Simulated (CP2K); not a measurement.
**C2H3BFN (SMILES FB1C=NC1): AM1**

What is the vertical ionisation energy of C2H3BFN at AM1? 

The results are computed with CP2K 2026.2.

3 further runs of the same task are left out: 1 that didn't finish, 2 set aside as unsound or not needed. Runs told in other sessions of the task aren't counted.

**1. The molecule**

The species is C2H3BFN (8 atoms), meant as a singlet with charge 0. SMILES: `FB1C=NC1`. The coordinates come from a PBE0-D4/def2-TZVP relaxation.

Bond lengths: F1–B2 1.312 Å, B2–C3 1.553 Å, C3–N4 1.291 Å, B2–C5 1.580 Å, N4–C5 1.510 Å, C3–H6 1.087 Å, C5–H7 1.093 Å, C5–H8 1.090 Å. Some angles: F1–B2–C3 135.6°, F1–B2–C5 135.3°, C3–B2–C5 86.1°, B2–C3–N4 90.7°, C3–N4–C5 99.2°, B2–C5–N4 82.2°, B2–C3–H6 145.8°, N4–C3–H6 122.6°, B2–C5–H7 120.5°, B2–C5–H8 118.9°.

**2. A single-point energy at AM1**

Input file mol.inp:

```
&FORCE_EVAL
  METHOD QUICKSTEP
  &DFT
    ! Quickstep
    &QS
      METHOD AM1
      EPS_DEFAULT 1.0E-10
      &SE
        &COULOMB
          CUTOFF [angstrom] 50
          RC_RANGE [angstrom] 0
        &END COULOMB
        &EXCHANGE
          CUTOFF [angstrom] 50
          RC_RANGE [angstrom] 0
        &END EXCHANGE
      &END SE
    &END QS
    ! isolated system
    &POISSON
      PERIODIC NONE
      POISSON_SOLVER ANALYTIC
    &END POISSON
    &SCF
      SCF_GUESS ATOMIC
      EPS_SCF 1.0E-06
      MAX_SCF 100
      ADDED_MOS 2
      &DIAGONALIZATION
        ALGORITHM STANDARD
      &END DIAGONALIZATION
      &MIXING
        METHOD DIRECT_P_MIXING
        ALPHA 0.4
      &END MIXING
    &END SCF
    ! extra output
    &PRINT
      &MOMENTS
        PERIODIC F
        REFERENCE COM
        MAX_MOMENT 1
      &END MOMENTS
      &MO ON
        ENERGIES T
        OCCUPATION_NUMBERS T
        NDIGITS 6
        &EACH
          QS_SCF 0
        &END EACH
        ADD_LAST NUMERIC
      &END MO
      &HIRSHFELD OFF
      &END HIRSHFELD
    &END PRINT
  &END DFT
  ! atoms, cell and kinds
  &SUBSYS
    &CELL
      ABC 14 15.6 15.1
      PERIODIC NONE
    &END CELL
    &COORD
      F      0.213200    -1.007300     1.918400
      B     -0.024100    -0.304800     0.836200
      C      0.319000     1.128500     0.345800
      N      0.303900     0.728600    -0.881200
      C     -0.301700    -0.640600    -0.682300
      H      0.656500     2.120900     0.633900
      H      0.257100    -1.432700    -1.186200
      H     -1.331600    -0.649700    -1.040300
    &END COORD
    &TOPOLOGY
      &CENTER_COORDINATES
      &END CENTER_COORDINATES
    &END TOPOLOGY
  &END SUBSYS
&END FORCE_EVAL
&GLOBAL
  PROJECT mol
  RUN_TYPE ENERGY
  PRINT_LEVEL MEDIUM
&END GLOBAL
```

On the command line:

```console
$ OMP_NUM_THREADS=1 cp2k.psmp -i mol.inp > mol.out 2>&1
```

Output:

```text
CP2K| version string:                                       CP2K version 2026.2
[...]
 GLOBAL| Method name                                                        CP2K
[...]
 GLOBAL| Run type                                                         ENERGY
[...]
                             - Atoms:                                          8
[...]
                             - Spherical basis functions:                     23
[...]
 Number of electrons:                                                         26
[...]
     1 P_Mix/Diag. 0.40E+00    0.0     0.82004076       -31.9870640465 -3.20E+01
[...]
    18 DIIS/Diag.  0.18E-06    0.0     0.00000047       -38.9015870201 -7.13E-12
  *** SCF run converged in    18 steps ***
  Core-core repulsion energy [eV]:                           1736.77217104782221
  Core Hamiltonian energy [eV]:                             -1709.94061139006271
  Two-electron integral energy [eV]:                        -2170.79515337935800
  Electronic energy [eV]:                                   -2795.33818807974194
  Total energy [eV]:                                        -1058.56601703191950
  Atomic reference energy [eV]:                              1057.43931124694632
  Heat of formation [kcal/mol]:                               -25.98245470543555
[...]
 SE_DIPOLE| Moment [Debye]          0.48502194       0.31005362      -0.72917368
 SE_DIPOLE| Derivative [a.u.]       0.00000000       0.00000000       0.00000000
 ENERGY| Total FORCE_EVAL ( QS ) energy [hartree]            -38.901587020054080
[...]
```

It took 0.22 s on 1 thread of Arm Neoverse V2, shared host.

**3. The doublet cation**

Input file qs.inp:

```
&GLOBAL
  PROJECT_NAME qs
  RUN_TYPE ENERGY
  PRINT_LEVEL MEDIUM
&END GLOBAL
&FORCE_EVAL
  METHOD Quickstep
  &DFT
    CHARGE 1
    MULTIPLICITY 2
    UNRESTRICTED_KOHN_SHAM T
    &QS
      METHOD AM1
      EPS_DEFAULT 1.0E-10
      &SE
        &COULOMB
          CUTOFF [angstrom] 50
          RC_RANGE [angstrom] 0
        &END COULOMB
        &EXCHANGE
          CUTOFF [angstrom] 50
          RC_RANGE [angstrom] 0
        &END EXCHANGE
      &END SE
    &END QS
    &POISSON
      PERIODIC NONE
      POISSON_SOLVER ANALYTIC
    &END POISSON
    &SCF
      SCF_GUESS ATOMIC
      EPS_SCF 1.0E-06
      MAX_SCF 40
      &OT ON
        MINIMIZER CG
        PRECONDITIONER FULL_SINGLE_INVERSE
      &END OT
      &OUTER_SCF
        EPS_SCF 1.0E-06
        MAX_SCF 10
      &END OUTER_SCF
    &END SCF
    &PRINT
      &MOMENTS
        PERIODIC F
        REFERENCE COM
        MAX_MOMENT 1
      &END MOMENTS
      &MO_CUBES
        NLUMO 3
        NHOMO -1
        WRITE_CUBE F
      &END MO_CUBES
      &HIRSHFELD OFF
      &END HIRSHFELD
    &END PRINT
  &END DFT
  &SUBSYS
    &CELL
      ABC [angstrom] 14 15.6 15.1
      PERIODIC NONE
    &END CELL
    &COORD
      F      0.213200    -1.007300     1.918400
      B     -0.024100    -0.304800     0.836200
      C      0.319000     1.128500     0.345800
      N      0.303900     0.728600    -0.881200
      C     -0.301700    -0.640600    -0.682300
      H      0.656500     2.120900     0.633900
      H      0.257100    -1.432700    -1.186200
      H     -1.331600    -0.649700    -1.040300
    &END COORD
    &TOPOLOGY
      &CENTER_COORDINATES
      &END CENTER_COORDINATES
    &END TOPOLOGY
  &END SUBSYS
&END FORCE_EVAL
```

On the command line:

```console
$ OMP_NUM_THREADS=1 cp2k.psmp qs.inp > qs.out
```

Output:

```text
CP2K| version string:                                       CP2K version 2026.2
[...]
 GLOBAL| Method name                                                        CP2K
[...]
 GLOBAL| Run type                                                         ENERGY
[...]
                             - Atoms:                                          8
[...]
                             - Spherical basis functions:                     23
[...]
 Number of electrons:                                                         13
[...]
     1 OT CG       0.80E-01    0.0     0.20827171       -31.9578188445 -3.20E+01
[...]
    24 OT CG       0.38E+00    0.0     0.00000099       -38.5295700158 -2.14E-10
  *** SCF run converged in    24 steps ***
  Core-core repulsion energy [eV]:                           1736.77217104782221
  Core Hamiltonian energy [eV]:                             -1665.84380667937194
  Two-electron integral energy [eV]:                        -2238.74256779024199
  Electronic energy [eV]:                                   -2785.21509057449293
  Total energy [eV]:                                        -1048.44291952667049
  Atomic reference energy [eV]:                              1057.43931124694632
  Heat of formation [kcal/mol]:                               207.46173801707641
[...]
 SE_DIPOLE| Moment [Debye]          0.39163393      -1.87310596       1.85739141
 SE_DIPOLE| Derivative [a.u.]       0.00000000       0.00000000       0.00000000
 *** WARNING in qs_scf_post_se.F:140 :: Printing of MO cube files not ***
 *** implemented for Semi-Empirical method.                           ***
 ENERGY| Total FORCE_EVAL ( QS ) energy [hartree]            -38.529570015751304
[...]
```

Wall time 1.1 s (1 thread of Arm Neoverse V2, shared host).

**4. Results**

At AM1:

| quantity | value |
| --- | --- |
| singlet C2H3BFN: total energy | -38.90159 Eh |
| singlet C2H3BFN: dipole moment | 0.93 D |
| singlet C2H3BFN: HOMO energy | -10.76 eV |
| singlet C2H3BFN: LUMO energy | 0.47 eV |
| singlet C2H3BFN: HOMO–LUMO gap | 11.24 eV |
| singlet C2H3BFN: heat of formation | -26.0 kcal/mol |
| doublet cation: total energy | -38.52957 Eh |
| doublet cation: heat of formation | 207.5 kcal/mol |
| vertical ionisation energy (to the doublet cation) | 10.123 eV |

What this shows: The vertical ionisation energy comes to 10.12 eV (233 kcal/mol).
